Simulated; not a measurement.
# GaSb2Te2: one candidate of a structure search, part 2 of 2

Aim: relax a trial structure of GaSb2Te2 and see where it ends.

DFT PBE, scalar-relativistic, plane waves, PAW.

## (4) Full relaxation

The end of the coarse run is made exact in the group found at a tolerance of 0.06 Å and reduced to its primitive cell.

input.yaml reads:

```yaml
crystal:
  lattice:
    - [5.3940120077, 0.0, 0.0]
    - [-2.6970060038, 4.671351427, 0.0]
    - [0.0, 0.0, 8.5035925637]
  atoms:
    - { symbol: Ga, position: [0.0, 0.0, 0.5] }
    - { symbol: Sb, position: [0.0, 0.0, 0.1482678261] }
    - { symbol: Sb, position: [0.0, 0.0, 0.8517321739] }
    - { symbol: Te, position: [0.3333333333, 0.6666666667, 0.5] }
    - { symbol: Te, position: [0.6666666667, 0.3333333333, 0.5] }
basis:
  ecutwfc: 420
kpoints:
  mp_grid: { grid: [12, 12, 6] }
hamiltonian:
  xc: pbe
scf:
  occupations: { method: gaussian, width: 0.1 }
output:
  forces: true
  stress: true
  eigenvalues: true
relax:
  adjacent_minimum: "off"
  f_tol: 0.01
  max_steps: 80
  cell: { stress_tol: 0.05 }
```

Run with:

```
$ dft run input.yaml --threads 1 --pin off --max-ram 2560MiB --backend cpu --events-out ev --progress --plain --runs-dir out
```

The program printed, cut to the lines that bear on the results:

```text
Warning: RAYON_NUM_THREADS=1 ignored (pool sized by the plan → 1); use --threads N
[...]
Pseudopotentials: kind: paw
Pseudopotential: Ga, paw, valence charge 13, recommended cutoff 420 eV (normal), Ga.paw
Pseudopotential: Sb, paw, valence charge 15, recommended cutoff 420 eV (normal), Sb.paw
Pseudopotential: Te, paw, valence charge 16, recommended cutoff 420 eV (normal), Te.paw
Functional definition: PBE
[...]
Crystal: 5 atoms, lattice volume = 214.268 Å³
Basis set: ecut = 420 eV, 4127 PW (Γ), exchange–correlation on 80×80×120 points (8 copies of the dense FFT grid, shifted against one another)
Bands: 45, of which v1, the nominal top of the filled ones, is band 38 counted from 1 (37 counted from 0)
Symmetry: 24 space group operations
Space group: P6/mmm (ITA 191), of the structure as read, at distance tolerance 6.0e-5 Å
k-points: 76 of 864
[...]
  P = ⅓ Tr σ = 0.0007 GPa (0.007 kbar)
--- Band table (eV; the first three rows and the last of 76) ---
[...]
--- Relaxed structure (3 steps of the walk, 3 accepted, 1 SCFs on fresh bases) ---
  F+E_penalty+E_count = -30709.35213858 eV   max|allowed force component| = 4.348e-3 eV/Å   (the final SCF, on the basis selected at the relaxed cell)
  cell:  # Å, volume = 214.7707 Å³
    - [5.3963925985289745, -2.8880265343501922e-11, -1.5190596101929576e-34]
    - [-2.698196299239476, 4.673413079134852, 3.8366003014886697e-35]
    - [-1.5965190025056364e-34, -6.842224296452728e-35, 8.516031138388417]
  atoms:
    - { symbol: Ga, position: [-1.4886831644437432e-36, 6.543956904591625e-36, 0.49999999999999994] }
    - { symbol: Sb, position: [-6.271480916468184e-35, 3.108245321814146e-36, 0.14817312282400968] }
    - { symbol: Sb, position: [-1.1216261761962287e-34, -2.4377447337684383e-35, 0.8518268771759901] }
    - { symbol: Te, position: [0.33333333333333326, 0.6666666666666666, 0.49999999999999994] }
    - { symbol: Te, position: [0.6666666666666667, 0.33333333333333326, 0.49999999999999994] }
```

It took 5.4 min on 1 thread of Intel Xeon at 2.50GHz (Skylake/Cascade Lake), shared host; peak memory 0.85 GiB.

Relaxation path:

| step | energy from step 1 (eV/cell) | largest force component (eV/Å) | pressure (GPa) | volume (Å³) |
| --- | --- | --- | --- | --- |
| 1 | 0.0000 | 0.0250 | 0.05 | 214.27 |
| 2 | 0.0000 | 0.0393 | -0.02 | 214.72 |
| 3 | 0.0000 | 0.0044 | 0.00 | 214.77 |
| 4 | -0.0001 | 0.0043 | 0.00 | 214.77 |

Step 1 is the start. Step 4 repeats the geometry before it on a plane-wave basis chosen anew for that cell, so its energy need not be comparable with the rows above.

|  | before | after | change |
| --- | --- | --- | --- |
| a (Å) | 5.394 | 5.396 | 0.0 % |
| b (Å) | 5.394 | 5.396 | 0.0 % |
| c (Å) | 8.504 | 8.516 | +0.1 % |
| volume (Å³/atom) | 42.85 | 42.95 | +0.2 % |
| shortest distance (Å) | 2.522 | 2.524 | +0.1 % |
| space group (0.01 Å) | P6/mmm | P6/mmm | same |

Forces and stress were held to the start's 24 operations: a distortion of lower symmetry was not tested.

## (5) Changing settings: xc_grid 1, chi_scale 0.3

input.yaml reads:

```yaml
crystal:
  lattice:
    - [5.3963925985, 0.0, 0.0]
    - [-2.6981962992, 4.6734130791, 0.0]
    - [0.0, 0.0, 8.5160311384]
  atoms:
    - { symbol: Ga, position: [0.0, 0.0, 0.5] }
    - { symbol: Sb, position: [0.0, 0.0, 0.1481731228] }
    - { symbol: Sb, position: [0.0, 0.0, 0.8518268772] }
    - { symbol: Te, position: [0.3333333333, 0.6666666667, 0.5] }
    - { symbol: Te, position: [0.6666666667, 0.3333333333, 0.5] }
basis:
  ecutwfc: 420
  xc_grid: 1
kpoints:
  mp_grid: { grid: [12, 12, 6] }
hamiltonian:
  xc: pbe
scf:
  occupations: { method: gaussian, width: 0.1 }
  initial_density: { chi_scale: 0.3 }
output:
  forces: true
  eigenvalues: true
  stress: true
```

Run with:

```
$ dft run input.yaml --threads 1 --pin off --max-ram 2560MiB --backend cpu --events-out ev --progress --plain --runs-dir out
```

The program printed, cut to the lines that bear on the results:

```text
Warning: RAYON_NUM_THREADS=1 ignored (pool sized by the plan → 1); use --threads N
[...]
[... 5 set-up lines as earlier in the session ...]
[...]
Crystal: 5 atoms, lattice volume = 214.771 Å³
Basis set: ecut = 420 eV, 4127 PW (Γ)
Bands: 45, of which v1, the nominal top of the filled ones, is band 38 counted from 1 (37 counted from 0)
[... 2 set-up lines as earlier in the session ...]
k-points: 76 of 864
[...]
SCF iter   1: F=—  HF=-30710.916459 eV  |F-HF|=—  |Δ(HF+E_count)|=         —  Δρ=3.16e-2  dr2=4.48e0  ethr=3.10e-3  ⟨swp⟩=8.0  Hψ=14863  notcnv=0
[...]
SCF iter   8: F=-30709.352181 eV  HF=-30709.352181 eV  |F-HF|=2.53e-8  |Δ(HF+E_count)|=   1.01e-7  Δρ=6.77e-6  dr2=6.53e-8  ethr=1.33e-10  ⟨swp⟩=14.2  Hψ=18324  notcnv=0
[...]
SCF converged after 8 iterations
Free energy (F): -30709.352181 eV
[...]
E sigma→0 (E₀):  -30709.345902 eV
Entropy (-TS):   -0.012557 eV (-2.511 meV/atom)
Fermi energy:    4.612478 eV
[...]
--- Forces (eV/Å), atoms counted from 1 ---
  atom   1  Ga     0.00000000     0.00000000     0.00000000
  atom   2  Sb     0.00000000    -0.00000000    -0.00430808
  atom   3  Sb     0.00000000     0.00000000     0.00430808
  atom   4  Te     0.00000000    -0.00000000     0.00000000
  atom   5  Te    -0.00000000     0.00000000     0.00000000
[...]
--- Stress (GPa, compression-positive) ---
       -0.000295       0.000000       0.000000
        0.000000      -0.000295       0.000000
        0.000000       0.000000       0.003288
  P = ⅓ Tr σ = 0.0009 GPa (0.009 kbar)
--- Band table (eV; the first three rows and the last of 76) ---
[...]
```

Wall time 79 s (1 thread of Intel Xeon at 2.50GHz (Skylake/Cascade Lake), shared host); peak memory 0.78 GiB.

| run | ending | energy change | pressure (GPa) | gap (eV) | force (eV/Å) | cycles | time |
| --- | --- | --- | --- | --- | --- | --- | --- |
| step 4 | converged | 0 | 0.0 | 0.00 | 0.00 | - | 5.4 min |
| variant | converged | 0.0 meV/atom | 0.0 | 0.00 | 0.00 | 8 | 79 s |

Changing the numerical grids and start hardly moves the energy: 0.0 meV/atom.

## (6) Summary of results

What follows sums up all 2 parts. Changes of volume or cell count from the first structure of part 1.

| quantity | value |
| --- | --- |
| symmetry at the end (tolerance 0.05 Å) | space group P6/mmm (No. 191) |
| conventional cell | a = 5.396 Å, b = 5.396 Å, c = 8.516 Å, α = 90.00°, β = 90.00°, γ = 120.00° |
| volume | 42.95 Å³/atom |
| energy over the elements | +0.51 eV/atom |
| gap on the mesh | none (metal) |

In words: The space group P6/mmm (No. 191) is kept, and the volume per atom grows by 40.0 % from the first guess. With a positive formation energy it can't be a ground state. No finished test with a distortion of lower symmetry is shown, so the end may be a saddle point. Spin-orbit coupling is left out for Sb, Te.
